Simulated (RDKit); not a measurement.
# CH6OSi2 (SMILES [SiH3]C1O[SiH2]1) at 3 levels

Wanted: a comparison of 3 runs (MMFF94, UFF, extended Hückel) of CH6OSi2. Input form: a Python script.

Program for the calculation: RDKit 2026.09.1.

1 further run of the same task is left out (set aside as unsound or not needed).

**1. The structure to begin with**

CH6OSi2: 10 atoms, total charge 0, spin state singlet. As SMILES, `[SiH3]C1O[SiH2]1`. The coordinates come from a GFN2-xTB relaxation.

Bond lengths: Si1–C2 1.882 Å, C2–O3 1.488 Å, C2–Si4 1.854 Å, O3–Si4 1.633 Å, Si1–H5 1.467 Å, Si1–H6 1.464 Å, Si1–H7 1.465 Å, C2–H8 1.087 Å, Si4–H9 1.447 Å, Si4–H10 1.449 Å. Some angles: Si1–C2–O3 112.2°, Si1–C2–Si4 126.9°, O3–C2–Si4 57.3°, C2–O3–Si4 72.7°, C2–Si4–O3 50.0°, Si1–C2–H8 116.1°, O3–C2–H8 109.2°, Si4–C2–H8 116.1°, C2–Si1–H5 105.9°, C2–Si1–H6 111.3°.

**2. The energy at MMFF94 (run 1)**

mol.sdf reads:

```

     RDKit          3D

 10 10  0  0  0  0  0  0  0  0999 V2000
   -0.1362    1.5649    0.2729 Si  0  0  0  0  0  4  0  0  0  0  0  0
   -0.3301   -0.2974    0.4651 C   0  0  2  0  0  0  0  0  0  0  0  0
    0.9800   -0.9884    0.6089 O   0  0  0  0  0  0  0  0  0  0  0  0
    0.2492   -1.6050   -0.7154 Si  0  0  0  0  0  4  0  0  0  0  0  0
   -1.4966    2.0995    0.1531 H   0  0  0  0  0  0  0  0  0  0  0  0
    0.5403    2.1523    1.4308 H   0  0  0  0  0  0  0  0  0  0  0  0
    0.6340    1.8462   -0.9411 H   0  0  0  0  0  0  0  0  0  0  0  0
   -0.9976   -0.6288    1.2562 H   0  0  0  0  0  0  0  0  0  0  0  0
    0.8192   -1.1930   -1.9796 H   0  0  0  0  0  0  0  0  0  0  0  0
   -0.2622   -2.9503   -0.5509 H   0  0  0  0  0  0  0  0  0  0  0  0
  2  1  1  0
  3  2  1  0
  4  3  1  0
  4  2  1  0
  5  1  1  0
  6  1  1  0
  7  1  1  0
  2  8  1  1
  9  4  1  0
 10  4  1  0
M  END
$$$$
```

run.py reads:

```python
# MMFF94 energy with RDKit
import json
import numpy as np
from rdkit import Chem
from rdkit.Chem import AllChem

m = Chem.MolFromMolFile("mol.sdf", removeHs=False)
symbols = [a.GetSymbol() for a in m.GetAtoms()]
start = m.GetConformer().GetPositions().copy()

props = AllChem.MMFFGetMoleculeProperties(m, mmffVariant="MMFF94")
ff = AllChem.MMFFGetMoleculeForceField(m, props)
e = ff.CalcEnergy()
g = np.array(ff.CalcGrad()).reshape(-1, 3)
print(f"MMFF94 energy {e:.5f} kcal/mol, gradient norm {np.linalg.norm(g):.4f} kcal/mol/angstrom")
print("atom  type  charge   gradient")
for i, a in enumerate(symbols):
    print(f"{a:<2}{i + 1:<3} {props.GetMMFFAtomType(i):4d} {props.GetMMFFPartialCharge(i):8.4f}  " + " ".join(f"{c:9.4f}" for c in g[i]))
names = ["Bond", "Angle", "StretchBend", "Oop", "Torsion", "VdW", "Ele"]
terms = []
for name in names:
    for other in names:
        getattr(props, f"SetMMFF{other}Term")(other == name)
    terms.append(AllChem.MMFFGetMoleculeForceField(m, props).CalcEnergy())
    print(f"{name:<12} {terms[-1]:11.5f} kcal/mol")
json.dump(dict(symbols=symbols, start=start.tolist(), energy=e, gradient=g.tolist(), charges_other=[props.GetMMFFPartialCharge(i) for i in range(len(symbols))], atom_types=[str(props.GetMMFFAtomType(i)) for i in range(len(symbols))], energy_term_names=names, energy_terms=terms), open("results.json", "w"))
```

Command:

```console
python run.py
```

The log of the run:

```text
MMFF94 energy -12.86039 kcal/mol, gradient norm 66.3840 kcal/mol/angstrom
atom  type  charge   gradient
Si1     19   0.7890     3.8662   29.0754    8.0665
C 2     22  -0.3300   -30.0407   22.8680  -17.3559
O 3      6  -0.4454    13.7950   -9.2082    4.2830
Si4     19   0.8864     7.6670  -25.9559   -6.6933
H 5      5  -0.2000     4.5603   -5.1542    1.1407
H 6      5  -0.2000    -2.3637   -3.1308   -5.8558
H 7      5  -0.2000    -2.6757   -3.1970    5.8351
H 8      5   0.1000     7.2054   -9.6319    5.7961
H 9      5  -0.2000    -6.7093   -6.7090    9.8270
H 10     5  -0.2000     4.6955   11.0437   -5.0435
Bond             1.92354 kcal/mol
Angle            6.76834 kcal/mol
StretchBend     -0.34238 kcal/mol
Oop              0.00000 kcal/mol
Torsion          2.14108 kcal/mol
VdW             -0.09633 kcal/mol
Ele            -23.25464 kcal/mol
```

It took 0.2 s on 1 thread of Arm Neoverse V1, shared host.

**3. A single-point energy at UFF (run 2)**

mol.xyz reads:

```xyz
10

Si    -0.136190     1.564920     0.272940
C     -0.330060    -0.297440     0.465090
O      0.979970    -0.988440     0.608920
Si     0.249160    -1.605000    -0.715410
H     -1.496580     2.099500     0.153080
H      0.540330     2.152340     1.430820
H      0.634050     1.846220    -0.941090
H     -0.997650    -0.628850     1.256230
H      0.819180    -1.192990    -1.979630
H     -0.262210    -2.950270    -0.550940
```

job.py reads:

```python
import json
import numpy as np
from rdkit import Chem
from rdkit.Chem import AllChem
from rdkit.Chem import rdDetermineBonds

molecule = Chem.MolFromXYZFile("mol.xyz")
rdDetermineBonds.DetermineBonds(molecule, charge=0)
print("perceived SMILES:", Chem.MolToSmiles(Chem.RemoveHs(molecule)))
symbols = [a.GetSymbol() for a in molecule.GetAtoms()]
start = molecule.GetConformer().GetPositions().copy()

ff = AllChem.UFFGetMoleculeForceField(molecule)
e = ff.CalcEnergy()
g = np.array(ff.CalcGrad()).reshape(-1, 3)
print(f"UFF energy {e:.5f} kcal/mol, gradient norm {np.linalg.norm(g):.4f} kcal/mol/angstrom")
json.dump(dict(symbols=symbols, start=start.tolist(), energy=e, gradient=g.tolist()), open("results.json", "w"))
```

Command:

```console
python job.py
```

The log of the run:

```text
perceived SMILES: [SiH3][C@@H]1O[SiH2]1
UFF energy 248.89037 kcal/mol, gradient norm 209.1142 kcal/mol/angstrom
```

Run time: 0.2 s. Hardware: 1 thread of Arm Neoverse V1, shared host.

**4. Energy and one-electron properties at extended Hückel (run 3)**

mol.xyz is that of step 3.

ff.py reads:

```python
import json
import numpy as np
from rdkit import Chem
from rdkit.Chem import AllChem
from rdkit.Chem import rdDetermineBonds
from rdkit.Chem import rdEHTTools

m = Chem.MolFromXYZFile("mol.xyz")
symbols = [a.GetSymbol() for a in m.GetAtoms()]
start = m.GetConformer().GetPositions().copy()

ok, res = rdEHTTools.RunMol(m, keepOverlapAndHamiltonianMatrices=True)
if not ok:
    raise RuntimeError("the extended Hueckel run failed")
eps = np.array(res.GetOrbitalEnergies())
nel = res.numElectrons
homo = (nel + 1) // 2 - 1
print(f"{res.numOrbitals} orbitals, {nel} valence electrons, sum of one-electron energies {res.totalEnergy:.4f} eV")
for i in range(max(0, homo - 8), min(len(eps), homo + 6)):
    print(f"{i + 1:4d} {eps[i]:10.4f} eV", "(HOMO)" if i == homo else "(LUMO)" if i == homo + 1 else "")
q = np.array(res.GetAtomicCharges())
print("Mulliken charges:", " ".join(f"{a}{i + 1}={c:+.3f}" for i, (a, c) in enumerate(zip(symbols, q))))
op = res.GetReducedOverlapPopulationMatrix()
pairs = [(k, i, op[i * (i + 1) // 2 + k]) for i in range(len(symbols)) for k in range(i) if abs(op[i * (i + 1) // 2 + k]) > 0.1]
print("reduced overlap populations above 0.1")
for k, i, p in pairs:
    print(f"  {symbols[k]}{k + 1}-{symbols[i]}{i + 1} {p:7.3f}")
json.dump(dict(symbols=symbols, start=start.tolist(), energy=res.totalEnergy * 23.060548, homo=eps[homo], lumo=eps[homo + 1] if homo + 1 < len(eps) else None, orbital_energies=eps.round(4).tolist(), charges_mulliken=q.tolist(), bond_orders=[[k + 1, i + 1, round(p, 4)] for k, i, p in pairs], nel=nel), open("results.json", "w"))
```

Command:

```console
python ff.py
```

The log of the run:

```text
22 orbitals, 24 valence electrons, sum of one-electron energies -425.6349 eV
   4   -18.9838 eV
   5   -15.9009 eV
   6   -15.3799 eV
   7   -15.2445 eV
   8   -14.9291 eV
   9   -14.8758 eV
  10   -14.6154 eV
  11   -13.4088 eV
  12   -12.1845 eV (HOMO)
  13    -5.5795 eV (LUMO)
  14     2.1226 eV
  15     3.5193 eV
  16     6.0203 eV
  17     6.9363 eV
Mulliken charges: Si1=+0.960 C2=-0.213 O3=-1.160 Si4=+1.405 H5=-0.223 H6=-0.219 H7=-0.226 H8=+0.037 H9=-0.181 H10=-0.180
reduced overlap populations above 0.1
  Si1-C2   0.725
  C2-O3   0.419
  C2-Si4   0.512
  O3-Si4   0.390
  Si1-H5   0.742
  Si1-H6   0.738
  Si1-H7   0.743
  C2-H8   0.804
  Si4-H9   0.758
  Si4-H10   0.755
```

It took 0.2 s on 1 thread of Arm Neoverse V1, shared host.

Atomic charges (e):

```tsv
atom	Mulliken
Si1	+0.960
C2	-0.213
O3	-1.160
Si4	+1.405
H5	-0.223
H6	-0.219
H7	-0.226
H8	+0.037
H9	-0.181
H10	-0.180
```

**5. The series**

```tsv
run	level	task	energy (Eh)	largest force (eV/Å)	wall time
1	MMFF94	energy	-0.020494	1.802	0.2 s
2	UFF	energy	0.396632	5.783	0.2 s
3	extended Hückel	properties	-15.641793	–	0.2 s
```

**6. Summary of results**

| quantity | value |
| --- | --- |
| run 3: sum of orbital energies | -15.64179 Eh |
| run 3: HOMO energy | -12.18 eV |
| run 3: LUMO energy | -5.58 eV |
| run 3: HOMO–LUMO gap | 6.61 eV |

Force-field and semi-empirical energies have zeros of their own, so their totals don't compare. All runs together took 0.6 s, the longest 0.2 s.
